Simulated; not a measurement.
# CuMo2: a trial structure relaxed, part 3 of 4

Aim: relax CuMo2 from this start, cadmium chloride type (R-3m, No. 166), and see where it ends.

DFT PBE, scalar-relativistic, plane waves, PAW. The steps go on from the part before.

### Step 4. Relaxing cell and atoms

input.yaml

```yaml
crystal:
  lattice:
    - [1.4986432625, 0.865242091, 6.0693613333]
    - [-1.4986432625, 0.865242091, 6.0693613333]
    - [0.0, -1.730484182, 6.0693613333]
  atoms:
    - { symbol: Cu, position: [0.0, 0.0, 0.0] }
    - { symbol: Mo, position: [0.783353487, 0.783353487, 0.783353487] }
    - { symbol: Mo, position: [0.216646513, 0.216646513, 0.216646513] }
basis:
  ecutwfc: 420
kpoints:
  mp_grid: { grid: [18, 18, 18] }
hamiltonian:
  xc: pbe
scf:
  occupations: { method: gaussian, width: 0.1 }
output:
  forces: true
  stress: true
  eigenvalues: true
  write_density: true
  write_potential: true
  elf: true
  volumetric_format: npy
relax:
  adjacent_minimum: "off"
  f_tol: 0.01
  max_steps: 80
  cell: { stress_tol: 0.05 }
```

Command:

```
$ dft run input.yaml --threads 1 --pin off --max-ram 2560MiB --backend cpu --events-out ev --progress --plain --runs-dir out
```

Log:

```text
Warning: RAYON_NUM_THREADS=1 ignored (pool sized by the plan → 1); use --threads N
basis.fft_grid_basis auto: the FFT boxes are laid along the combinations [[1, -1, 0], [0, 1, 0], [0, -1, 1]] of the cell's own vectors, 2.997, 6.311 and 2.997 Å long. The dense box has 24×45×24 points. Along the cell's own vectors, as sized, it would have 45×45×45, 3.52 times as many. Of the 12 symmetry operations that the crystal satisfies within crystal.symmetry.tolerance (time reversal apart; of a slab, those that keep its plane) the dense box along the cell's own vectors carries 12, and the one as laid loses 8 of those. basis.fft_grid_basis: typed keeps the cell's own vectors: state it where this run's energies or levels are differenced outside the engine with another run's, or held beside a run that keeps those vectors. Those combinations have planes normal to reciprocal vector 3, as the cell's own vectors have. Each planar average written beside output.write_density, output.write_potential has a row for each plane of the box: 24. The volumetric files lie along those combinations, not along the cell's own vectors: a cube or XSF file states them, and fields.json those of NumPy files.
Engine: dft, aarch64-unknown-linux-gnu
Pseudopotentials: kind: paw
Pseudopotential: Cu, paw, valence charge 19, recommended cutoff 420 eV (normal), Cu.paw
Pseudopotential: Mo, paw, valence charge 14, recommended cutoff 420 eV (normal), Mo.paw
Functional definition: PBE
  parameter kappa = 0.804
  parameter beta = 0.06672455060314922
  exchange = pbe_x(kappa = kappa, mu = beta*pi^2/3)
  correlation = pbe_c(beta = beta)
Crystal: 3 atoms, lattice volume = 47.220 Å³
Basis set: ecut = 420 eV, 903 PW (Γ), FFT grids on a1−a2, a2, −a2+a3, exchange–correlation on 48×90×48 points (8 copies of the dense FFT grid, shifted against one another)
Bands: 29, of which v1, the nominal top of the filled ones, is band 24 counted from 1 (23 counted from 0)
Symmetry: 12 space group operations
Space group: R-3m (ITA 166), of the structure as read, at distance tolerance 3.6e-5 Å
k-points: 580 of 5832
Non-local potential: Cu, projectors of the file, l = 0: 3, l = 1: 2, l = 2: 3, l = 3: 1
Non-local potential: Mo, projectors of the file, l = 0: 3, l = 1: 2, l = 2: 2, l = 3: 1
PAW form: soft (Blöchl's): semilocal exchange-correlation on the pseudo side does not see the compensation charge
PAW one-centre angular grid: Cu, 590 points (default); XC on 64 Gauss nodes
PAW one-centre angular grid: Mo, 590 points (default); XC on 64 Gauss nodes
Initial density: superposition of atomic densities (neutral atoms: chi_scale 0, normalization atom), corrected by the library's trained network
Initial wavefunctions: pseudopotential atomic-orbital guess
Functional: x = pbe(κ = 0.804, μ = 0.2195149727645171), c = pbe(β = 0.06672455060314922)
SCF iter   1: F=—  HF=-16535.817320 eV  |F-HF|=—  |Δ(HF+E_count)|=         —  Δρ=8.60e-3  dr2=1.85e-2  ethr=1.77e-3  ⟨swp⟩=5.6  Hψ=61113  notcnv=0
preconditioner: auto → Kerker (q_TF=auto, 2.726 Å⁻¹)  [metal: Δε(μ)=0.003 eV  Ē_g=4.948 eV  σ=0.100 eV  W_gap=0.01  n_scr=16 (ndim 8)  ℏωp=25.9 eV  f_vac=0.000  D(μ)=2.73/eV (n_scr^D=30)]
SCF iter   2: F=—  HF=-16535.816824 eV  |F-HF|=—  |Δ(HF+E_count)|=   4.96e-4  Δρ=4.45e-3  dr2=5.02e-3  ethr=3.93e-5  ⟨swp⟩=2.2  Hψ=27710  notcnv=0
SCF iter   3: F=—  HF=-16535.816245 eV  |F-HF|=—  |Δ(HF+E_count)|=   5.80e-4  Δρ=1.93e-3  dr2=1.27e-3  ethr=1.07e-5  ⟨swp⟩=2.6  Hψ=27355  notcnv=0
SCF iter   4: F=—  HF=-16535.816048 eV  |F-HF|=—  |Δ(HF+E_count)|=   1.97e-4  Δρ=4.17e-4  dr2=4.65e-5  ethr=2.70e-6  ⟨swp⟩=2.0  Hψ=21216  notcnv=0
SCF iter   5: F=—  HF=-16535.816064 eV  |F-HF|=—  |Δ(HF+E_count)|=   1.65e-5  Δρ=7.23e-5  dr2=2.46e-6  ethr=9.89e-8  ⟨swp⟩=2.3  Hψ=23484  notcnv=0
SCF iter   6: F=—  HF=-16535.816064 eV  |F-HF|=—  |Δ(HF+E_count)|=   5.45e-8  Δρ=2.05e-5  dr2=3.27e-7  ethr=5.22e-9  ⟨swp⟩=2.0  Hψ=23278  notcnv=0
SCF iter   7: F=—  HF=-16535.816064 eV  |F-HF|=—  |Δ(HF+E_count)|=   2.93e-8  Δρ=2.66e-5  dr2=3.83e-7  ethr=2.13e-10  ⟨swp⟩=9.6  Hψ=109648  notcnv=0
SCF iter   8: F=-16535.816064 eV  HF=-16535.816064 eV  |F-HF|=1.01e-8  |Δ(HF+E_count)|=   4.13e-8  Δρ=2.01e-6  dr2=5.66e-9  ethr=2.13e-10  ⟨swp⟩=5.9  Hψ=97586  notcnv=0
SCF 1 converged in 8 iterations: F = -16535.816064 eV  dr2 = 5.66e-9
relax step   1: F+E_penalty+E_count = -16535.81606412 eV  Δ(F+E_penalty+E_count) = +0.000e0 eV  max|allowed force component| = 1.961e-2 eV/Å  Δτ_max = 0.0000 Å  P = +0.070 GPa  Ω = 47.220 Å³  (8 SCF iters, dr2 threshold 1.00e-7 eV, accepted)
Crystal: 3 atoms, lattice volume = 47.474 Å³
Basis set: ecut = 420 eV, 927 PW (Γ), FFT grids on a1−a2, a2, −a2+a3, exchange–correlation on 48×90×48 points (8 copies of the dense FFT grid, shifted against one another)
Initial density: handed on by an earlier stage of this run
Initial wavefunctions: those handed on with the density
iter 1 solved again at ethr=2.18e-6 eV; its pass at ethr=3.10e-3 eV (dr2=1.02e-3 eV) is discarded
SCF iter   1: F=—  HF=-16535.818363 eV  |F-HF|=—  |Δ(HF+E_count)|=         —  Δρ=1.82e-3  dr2=1.05e-3  ethr=2.18e-6  ⟨swp⟩=2.2  Hψ=90167  notcnv=0
preconditioner: auto → Kerker (q_TF=auto, 2.724 Å⁻¹)  [metal: Δε(μ)=0.008 eV  Ē_g=4.928 eV  σ=0.100 eV  W_gap=0.04  n_scr=16 (ndim 8)  ℏωp=25.8 eV  f_vac=0.000  D(μ)=2.61/eV (n_scr^D=30)]
SCF iter   2: F=—  HF=-16535.818261 eV  |F-HF|=—  |Δ(HF+E_count)|=   1.02e-4  Δρ=7.39e-4  dr2=1.66e-4  ethr=2.18e-6  ⟨swp⟩=2.0  Hψ=20457  notcnv=0
SCF iter   3: F=—  HF=-16535.818242 eV  |F-HF|=—  |Δ(HF+E_count)|=   1.88e-5  Δρ=4.25e-4  dr2=7.23e-5  ethr=3.54e-7  ⟨swp⟩=2.1  Hψ=25424  notcnv=0
SCF iter   4: F=—  HF=-16535.818235 eV  |F-HF|=—  |Δ(HF+E_count)|=   6.67e-6  Δρ=1.09e-4  dr2=3.50e-6  ethr=1.54e-7  ⟨swp⟩=2.0  Hψ=21612  notcnv=0
iter 5 did not close the SCF: its close was put off for the readings that it lacked (scf_convergence_deferred on its scf_iter line)
SCF iter   5: F=-16535.818235 eV  HF=-16535.818235 eV  |F-HF|=2.53e-8  |Δ(HF+E_count)|=   1.07e-7  Δρ=1.29e-5  dr2=9.13e-8  ethr=7.44e-9  ⟨swp⟩=2.4  Hψ=26378  notcnv=0
SCF iter   6: F=-16535.818235 eV  HF=-16535.818235 eV  |F-HF|=7.93e-9  |Δ(HF+E_count)|=   8.12e-8  Δρ=5.35e-6  dr2=1.30e-8  ethr=1.94e-10  ⟨swp⟩=5.8  Hψ=101321  notcnv=0
SCF 2 converged in 6 iterations: F = -16535.818235 eV  dr2 = 1.30e-8
relax step   2: F+E_penalty+E_count = -16535.81823526 eV  Δ(F+E_penalty+E_count) = -2.171e-3 eV  max|allowed force component| = 6.179e-2 eV/Å  Δτ_max = 0.0019 Å  P = -0.700 GPa  Ω = 47.474 Å³  energy of the carried Pulay correction = -8.590e-5 eV  (6 SCF iters, dr2 threshold 3.00e-7 eV, accepted)
Crystal: 3 atoms, lattice volume = 47.196 Å³
iter 1 solved again at ethr=3.09e-6 eV; its pass at ethr=3.10e-3 eV (dr2=1.45e-3 eV) is discarded
SCF iter   1: F=—  HF=-16535.818726 eV  |F-HF|=—  |Δ(HF+E_count)|=         —  Δρ=1.85e-3  dr2=1.49e-3  ethr=3.09e-6  ⟨swp⟩=2.7  Hψ=79751  notcnv=0
preconditioner: auto → Kerker (q_TF=auto, 2.726 Å⁻¹)  [metal: Δε(μ)=0.004 eV  Ē_g=4.941 eV  σ=0.100 eV  W_gap=0.02  n_scr=16 (ndim 8)  ℏωp=25.9 eV  f_vac=0.000  D(μ)=2.61/eV (n_scr^D=30)]
SCF iter   2: F=—  HF=-16535.818588 eV  |F-HF|=—  |Δ(HF+E_count)|=   1.38e-4  Δρ=3.61e-4  dr2=1.40e-4  ethr=3.09e-6  ⟨swp⟩=2.1  Hψ=19852  notcnv=0
SCF iter   3: F=—  HF=-16535.818566 eV  |F-HF|=—  |Δ(HF+E_count)|=   2.25e-5  Δρ=2.96e-4  dr2=7.46e-5  ethr=2.98e-7  ⟨swp⟩=2.3  Hψ=24568  notcnv=0
SCF iter   4: F=—  HF=-16535.818559 eV  |F-HF|=—  |Δ(HF+E_count)|=   7.05e-6  Δρ=6.08e-5  dr2=3.41e-6  ethr=1.59e-7  ⟨swp⟩=1.4  Hψ=17567  notcnv=0
iter 5 did not close the SCF: its close was put off for the readings that it lacked (scf_convergence_deferred on its scf_iter line)
SCF iter   5: F=-16535.818559 eV  HF=-16535.818559 eV  |F-HF|=4.45e-8  |Δ(HF+E_count)|=   3.79e-7  Δρ=1.62e-5  dr2=1.88e-7  ethr=7.27e-9  ⟨swp⟩=2.0  Hψ=23401  notcnv=0
SCF iter   6: F=-16535.818559 eV  HF=-16535.818559 eV  |F-HF|=1.77e-8  |Δ(HF+E_count)|=   7.25e-8  Δρ=3.75e-6  dr2=2.01e-8  ethr=4.00e-10  ⟨swp⟩=6.0  Hψ=105413  notcnv=0
SCF 3 converged in 6 iterations: F = -16535.818559 eV  dr2 = 2.01e-8
relax step   3: F+E_penalty+E_count = -16535.81855916 eV  Δ(F+E_penalty+E_count) = -3.239e-4 eV  max|allowed force component| = 2.835e-2 eV/Å  Δτ_max = 0.0018 Å  P = +0.269 GPa  Ω = 47.196 Å³  energy of the carried Pulay correction = +8.366e-6 eV  (6 SCF iters, dr2 threshold 3.00e-7 eV, accepted)
Crystal: 3 atoms, lattice volume = 47.301 Å³
Basis set: ecut = 420 eV, 915 PW (Γ), FFT grids on a1−a2, a2, −a2+a3, exchange–correlation on 48×90×48 points (8 copies of the dense FFT grid, shifted against one another)
iter 1 solved again at ethr=4.66e-7 eV; its pass at ethr=3.10e-3 eV (dr2=2.19e-4 eV) is discarded
SCF iter   1: F=—  HF=-16535.818707 eV  |F-HF|=—  |Δ(HF+E_count)|=         —  Δρ=7.77e-4  dr2=2.24e-4  ethr=4.66e-7  ⟨swp⟩=2.0  Hψ=75282  notcnv=0
preconditioner: auto → Kerker (q_TF=auto, 2.725 Å⁻¹)  [metal: Δε(μ)=0.002 eV  Ē_g=4.944 eV  σ=0.100 eV  W_gap=0.01  n_scr=16 (ndim 8)  ℏωp=25.9 eV  f_vac=0.000  D(μ)=2.60/eV (n_scr^D=30)]
SCF iter   2: F=—  HF=-16535.818687 eV  |F-HF|=—  |Δ(HF+E_count)|=   2.02e-5  Δρ=1.70e-4  dr2=1.53e-5  ethr=4.66e-7  ⟨swp⟩=2.0  Hψ=20369  notcnv=0
SCF iter   3: F=—  HF=-16535.818683 eV  |F-HF|=—  |Δ(HF+E_count)|=   3.59e-6  Δρ=1.39e-4  dr2=1.05e-5  ethr=3.26e-8  ⟨swp⟩=2.0  Hψ=28768  notcnv=0
SCF iter   4: F=—  HF=-16535.818682 eV  |F-HF|=—  |Δ(HF+E_count)|=   9.33e-7  Δρ=2.66e-5  dr2=3.25e-7  ethr=2.24e-8  ⟨swp⟩=2.1  Hψ=20697  notcnv=0
iter 5 did not close the SCF: its close was put off for the readings that it lacked (scf_convergence_deferred on its scf_iter line)
SCF iter   5: F=-16535.818682 eV  HF=-16535.818682 eV  |F-HF|=2.12e-9  |Δ(HF+E_count)|=   1.23e-7  Δρ=7.83e-6  dr2=2.36e-8  ethr=6.92e-10  ⟨swp⟩=2.0  Hψ=30188  notcnv=0
SCF iter   6: F=-16535.818682 eV  HF=-16535.818682 eV  |F-HF|=2.02e-9  |Δ(HF+E_count)|=   1.26e-8  Δρ=1.72e-6  dr2=1.72e-9  ethr=5.03e-11  ⟨swp⟩=5.2  Hψ=96263  notcnv=0
SCF 4 converged in 6 iterations: F = -16535.818682 eV  dr2 = 1.72e-9
relax step   4: F+E_penalty+E_count = -16535.81868246 eV  Δ(F+E_penalty+E_count) = -1.233e-4 eV  max|allowed force component| = 2.113e-2 eV/Å  Δτ_max = 0.0016 Å  P = -0.039 GPa  Ω = 47.301 Å³  energy of the carried Pulay correction = -2.723e-5 eV  (6 SCF iters, dr2 threshold 3.00e-7 eV, accepted)
Crystal: 3 atoms, lattice volume = 47.315 Å³
iter 1 solved again at ethr=2.87e-8 eV; its pass at ethr=3.10e-3 eV (dr2=1.35e-5 eV) is discarded
SCF iter   1: F=—  HF=-16535.818699 eV  |F-HF|=—  |Δ(HF+E_count)|=         —  Δρ=2.20e-4  dr2=1.32e-5  ethr=2.87e-8  ⟨swp⟩=2.6  Hψ=75506  notcnv=0
preconditioner: auto → Kerker (q_TF=auto, 2.725 Å⁻¹)  [metal: Δε(μ)=0.002 eV  Ē_g=4.941 eV  σ=0.100 eV  W_gap=0.01  n_scr=16 (ndim 8)  ℏωp=25.9 eV  f_vac=0.000  D(μ)=2.59/eV (n_scr^D=30)]
SCF iter   2: F=—  HF=-16535.818699 eV  |F-HF|=—  |Δ(HF+E_count)|=   5.49e-7  Δρ=9.58e-5  dr2=3.63e-6  ethr=2.81e-8  ⟨swp⟩=2.0  Hψ=21112  notcnv=0
SCF iter   3: F=—  HF=-16535.818699 eV  |F-HF|=—  |Δ(HF+E_count)|=   3.54e-7  Δρ=5.19e-5  dr2=1.14e-6  ethr=7.72e-9  ⟨swp⟩=2.4  Hψ=28111  notcnv=0
SCF iter   4: F=—  HF=-16535.818699 eV  |F-HF|=—  |Δ(HF+E_count)|=   1.60e-7  Δρ=1.55e-5  dr2=1.48e-7  ethr=2.42e-9  ⟨swp⟩=2.0  Hψ=22492  notcnv=0
iter 5 did not close the SCF: its close was put off for the readings that it lacked (scf_convergence_deferred on its scf_iter line)
SCF iter   5: F=-16535.818699 eV  HF=-16535.818699 eV  |F-HF|=1.37e-8  |Δ(HF+E_count)|=   1.41e-8  Δρ=4.06e-6  dr2=9.71e-9  ethr=3.14e-10  ⟨swp⟩=1.4  Hψ=17284  notcnv=0
SCF iter   6: F=-16535.818699 eV  HF=-16535.818699 eV  |F-HF|=5.06e-10  |Δ(HF+E_count)|=  2.15e-10  Δρ=8.76e-7  dr2=4.51e-10  ethr=2.07e-11  ⟨swp⟩=5.1  Hψ=92502  notcnv=0
SCF 5 converged in 6 iterations: F = -16535.818699 eV  dr2 = 4.51e-10
relax step   5: F+E_penalty+E_count = -16535.81869862 eV  Δ(F+E_penalty+E_count) = -1.615e-5 eV  max|allowed force component| = 7.577e-4 eV/Å  Δτ_max = 0.0011 Å  P = +0.002 GPa  Ω = 47.315 Å³  energy of the carried Pulay correction = -3.212e-5 eV  (6 SCF iters, dr2 threshold 2.79e-8 eV, accepted)
Initial wavefunctions: pseudopotential atomic-orbital guess (no wavefunctions were taken with the density)
iter 1 solved again at ethr=3.38e-7 eV; its pass at ethr=3.10e-3 eV (dr2=1.59e-4 eV) is discarded
SCF iter   1: F=—  HF=-16535.818593 eV  |F-HF|=—  |Δ(HF+E_count)|=         —  Δρ=2.80e-4  dr2=7.98e-7  ethr=3.38e-7  ⟨swp⟩=3.0  Hψ=105445  notcnv=0
preconditioner: auto → Kerker (q_TF=auto, 2.725 Å⁻¹)  [metal: Δε(μ)=0.003 eV  Ē_g=4.941 eV  σ=0.100 eV  W_gap=0.01  n_scr=16 (ndim 8)  ℏωp=25.9 eV  f_vac=0.000  D(μ)=2.59/eV (n_scr^D=30)]
SCF iter   2: F=—  HF=-16535.818680 eV  |F-HF|=—  |Δ(HF+E_count)|=   8.71e-5  Δρ=1.42e-4  dr2=2.06e-7  ethr=1.70e-9  ⟨swp⟩=1.9  Hψ=18463  notcnv=0
SCF iter   3: F=—  HF=-16535.818709 eV  |F-HF|=—  |Δ(HF+E_count)|=   2.89e-5  Δρ=2.60e-6  dr2=1.84e-9  ethr=4.39e-10  ⟨swp⟩=1.0  Hψ=16822  notcnv=0
SCF iter   4: F=—  HF=-16535.818709 eV  |F-HF|=—  |Δ(HF+E_count)|=  1.96e-10  Δρ=6.38e-7  dr2=7.63e-11  ethr=3.91e-12  ⟨swp⟩=2.2  Hψ=26565  notcnv=0
iter 5 did not close the SCF: its close was put off for the readings that it lacked (scf_convergence_deferred on its scf_iter line)
SCF iter   5: F=-16535.818709 eV  HF=-16535.818709 eV  |F-HF|=0.00e0  |Δ(HF+E_count)|=  5.46e-11  Δρ=2.05e-7  dr2=1.15e-11  ethr=1.00e-12  ⟨swp⟩=1.0  Hψ=16820  notcnv=0
iter 6 did not close the SCF: its close was put off for the readings that it lacked (scf_convergence_deferred on its scf_iter line)
SCF iter   6: F=-16535.818709 eV  HF=-16535.818709 eV  |F-HF|=3.64e-12  |Δ(HF+E_count)|=  7.28e-12  Δρ=3.09e-8  dr2=5.10e-13  ethr=1.00e-12  ⟨swp⟩=1.0  Hψ=16820  notcnv=0
iter 7 did not close the SCF: its close was put off for the readings that it lacked (scf_convergence_deferred on its scf_iter line)
SCF iter   7: F=-16535.818709 eV  HF=-16535.818709 eV  |F-HF|=3.64e-12  |Δ(HF+E_count)|=  7.28e-12  Δρ=1.35e-8  dr2=7.96e-14  ethr=1.00e-12  ⟨swp⟩=1.0  Hψ=16820  notcnv=0
iter 8 did not close the SCF: its close was put off for the readings that it lacked (scf_convergence_deferred on its scf_iter line)
SCF iter   8: F=-16535.818709 eV  HF=-16535.818709 eV  |F-HF|=0.00e0  |Δ(HF+E_count)|=  7.28e-12  Δρ=2.65e-9  dr2=3.62e-15  ethr=1.00e-12  ⟨swp⟩=1.0  Hψ=16820  notcnv=0
SCF iter   9: F=-16535.818709 eV  HF=-16535.818709 eV  |F-HF|=3.64e-12  |Δ(HF+E_count)|=    0.00e0  Δρ=1.89e-9  dr2=1.84e-15  ethr=1.00e-12  ⟨swp⟩=2.1  Hψ=49277  notcnv=0
SCF 6 converged in 9 iterations: F = -16535.818709 eV  dr2 = 1.84e-15
relax step   6: F+E_penalty+E_count = -16535.81870900 eV  Δ(F+E_penalty+E_count) = -1.038e-5 eV  max|allowed force component| = 7.558e-4 eV/Å  Δτ_max = 0.0000 Å  P = +0.002 GPa  Ω = 47.315 Å³  stress off target by 1.19e-2 GPa  SCF on the basis re-selected at this cell (its energy is not comparable with the rows above)  (9 SCF iters)
basis re-selected at this cell: Δ(F+E_penalty+E_count) = -1.038e-5 eV, ΔP = +0.000 GPa vs the last step (what re-selecting the basis moved, of the pressure what is left beyond the Pulay correction that the steps carried, after the strain that the cell walked since its last selection, with what the two solves' SCF thresholds leave and, on support functions, any second-order correction that the steps lacked; it is no measure of the basis error at this ecutwfc). This SCF's stress stands 1.19e-2 GPa from its target on what of the cell is left free (relax.cell.stress_tol is 5.00e-2 GPa) and its largest allowed force component is 7.56e-4 eV/Å (relax.f_tol is 1.00e-2 eV/Å): within both
SCF converged after 9 iterations
Free energy (F): -16535.818709 eV
Harris-Foulkes:  -16535.818709 eV  (|F-HF|=3.64e-12)
Internal energy: -16535.805750 eV  (E = F + TS)
E sigma→0 (E₀):  -16535.812229 eV
Entropy (-TS):   -0.012959 eV (-4.320 meV/atom)
Fermi energy:    17.657221 eV
--- Per-component energies (eV) ---
  E_band       = -536.015256
  E_kinetic    = 1182.466802
  E_local      = -6374.487972  (includes V_loc(G=0)·N_el)
  E_nonlocal   = 676.876912
  E_hartree    = 2645.420571
  E_xc         = -455.404306
  E_vxc        = -572.038756  (∫ρ·V_xc dr)
  E_paw        = -8065.557021  (= ΣΔE_a)
  E_vpaw       = -739.673736  (= ΣTr[D̂ρ^β])
  E_aug_tail   = 0.000355  (compensation charges beyond the density's cutoff)
  E_ewald      = -6145.121091
  E_smearing   = -0.012959  (= −TS)
  E_closure    = -0.000000  (closes the sum)
  Σ components = -16535.818709   (vs F -16535.818709, Δ=0.00e0)
--- Forces (eV/Å), atoms counted from 1 ---
  atom   1  Cu     0.00000000     0.00000000     0.00000000
  atom   2  Mo     0.00000000    -0.00000000    -0.00075577
  atom   3  Mo     0.00000000     0.00000000     0.00075577
  max |Σ_I F_I| component: 9.25e-18 eV/Å
--- Stress (GPa, compression-positive) ---
       -0.003556       0.000000       0.000000
        0.000000      -0.003556       0.000000
        0.000000       0.000000       0.011906
  P = ⅓ Tr σ = 0.0016 GPa (0.016 kbar)
--- Band table (eV; the first three rows and the last of 580) ---
  k-point 0: bands = ["-94.8430", "-52.3038", "-52.1607", "-52.1607", "-43.2698", "-42.8436", "-17.8787", "-17.0731", "-17.0731", "-16.6390", "-16.6390", "-16.5736", "10.3953", "12.8555", "13.6232", "14.8220", "14.8220", "15.0810", "15.0810", "15.8094", "16.0287", "16.0287", "16.2495", "16.2495", "17.1603", "19.6437", "19.6437", "19.9321", "21.1433"]
  k-point 1: bands = ["-94.8430", "-52.3037", "-52.1610", "-52.1607", "-43.2649", "-42.8444", "-17.8751", "-17.1068", "-17.0814", "-16.6508", "-16.6389", "-16.5620", "10.4821", "12.9318", "13.6728", "14.8103", "14.8384", "15.0221", "15.0835", "15.5476", "16.0764", "16.0982", "16.2712", "16.2754", "17.3527", "19.5556", "19.6339", "19.7009", "21.1684"]
  k-point 2: bands = ["-94.8429", "-52.3036", "-52.1618", "-52.1610", "-43.2504", "-42.8467", "-17.8656", "-17.1949", "-17.1047", "-16.6841", "-16.6389", "-16.5374", "10.7364", "13.1457", "13.8077", "14.7748", "14.8330", "14.8774", "15.0955", "15.2233", "15.8265", "16.2629", "16.3913", "16.5324", "17.6686", "19.0322", "19.6270", "19.7271", "21.2245"]
  k-point 579: bands = ["-94.8429", "-52.3038", "-52.1607", "-52.1607", "-43.2694", "-42.8440", "-17.8728", "-17.0728", "-17.0728", "-16.6393", "-16.6393", "-16.5808", "11.4119", "11.9988", "12.8694", "14.8051", "14.8051", "15.0133", "15.0133", "15.1786", "16.0542", "16.0542", "16.4753", "16.4753", "18.2250", "19.2708", "19.2708", "21.0938", "21.2550"]
--- Relaxed structure (5 steps of the walk, 5 accepted, 1 SCFs on fresh bases) ---
  F+E_penalty+E_count = -16535.81870900 eV   max|allowed force component| = 7.558e-4 eV/Å   (the final SCF, on the basis selected at the relaxed cell)
  cell:  # Å, volume = 47.3150 Å³
    - [1.5076042425122609, 0.870415715245875, 6.009430039121832]
    - [-1.5076042425122609, 0.870415715245875, 6.009430039121832]
    - [-2.1537558376574895e-34, -1.74083143049175, 6.009430039121832]
  atoms:
    - { symbol: Cu, position: [-1.6914522499157963e-34, -1.2075503022029122e-35, -3.032596129184624e-35] }
    - { symbol: Mo, position: [0.7832961764267649, 0.7832961764267649, 0.7832961764267649] }
    - { symbol: Mo, position: [0.2167038235732348, 0.2167038235732348, 0.2167038235732348] }
```

Run time: 4.7 min. Hardware: 1 thread of Arm Neoverse V2, shared host; peak memory 0.83 GiB.

Relaxation path:

| step | E - E(step 1) (eV/cell) | largest force component (eV/Å) | pressure (GPa) | volume (Å³) |
| --- | --- | --- | --- | --- |
| 1 | 0.0000 | 0.0196 | 0.07 | 47.22 |
| 2 | -0.0022 | 0.0618 | -0.70 | 47.47 |
| 3 | -0.0025 | 0.0284 | 0.27 | 47.20 |
| 4 | -0.0026 | 0.0211 | -0.04 | 47.30 |
| 5 | -0.0026 | 0.0008 | 0.00 | 47.31 |
| 6 | -0.0026 | 0.0008 | 0.00 | 47.31 |

Step 1 is the start. Step 6 repeats the geometry before it on a plane-wave basis chosen anew for that cell, so its energy need not be comparable with the rows above.

Lengths and angles in the start's conventional setting:

|  | before | after | change |
| --- | --- | --- | --- |
| a (Å) | 2.997 | 3.015 | +0.6 % |
| b (Å) | 2.997 | 3.015 | +0.6 % |
| c (Å) | 18.208 | 18.028 | -1.0 % |
| volume (Å³/atom) | 15.74 | 15.77 | +0.2 % |
| shortest distance (Å) | 2.511 | 2.507 | -0.2 % |
| space group (0.01 Å) | R-3m | R-3m | same |

Forces and stress were held to the start's 12 operations: a distortion of lower symmetry was not tested.

The maps below are laid out on this run's own conventional cell (a, b, c = 3.015, 3.015, 18.028 Å).

Density in a lattice plane of the grid's cell (edges 3.02 and 18.03 Å, at 0.000 of the third edge), which holds Cu and Mo.

Ten even steps from '0' (0.11 e/Å³) to '9' (70.06 e/Å³):
```
000000
000000
000000
000000
000000
000000
000000
000000
000000
000000
000000
000000
000000
000000
000000
000000
000000
000000
000000
910001
```
Columns run along the first of these edges and rows up along the second, over one cell in 6 and 20 even steps from the bottom left corner. Atoms in the plane (fractional): Cu at (0.00, 0.00), Mo at (0.00, 0.78), Mo at (0.00, 0.22).

ELF in the same plane.

Ten even steps from '0' (0.17) to '9' (0.93):
```
001010
310301
121012
571217
650205
000000
000000
110001
200200
222222
200200
110001
000000
000000
650205
571217
121012
310301
001010
920002
```
Columns run along the first of these edges and rows up along the second, over one cell in 6 and 20 even steps from the bottom left corner. Atoms in the plane (fractional): Cu at (0.00, 0.00), Mo at (0.00, 0.78), Mo at (0.00, 0.22).

Both are smooth fields of the valence electrons: close to the nuclei they are not physical.

Outside the cores ELF peaks at 0.47 between the atoms, 1.7 Å from Mo.

[end of part 3 of 4]
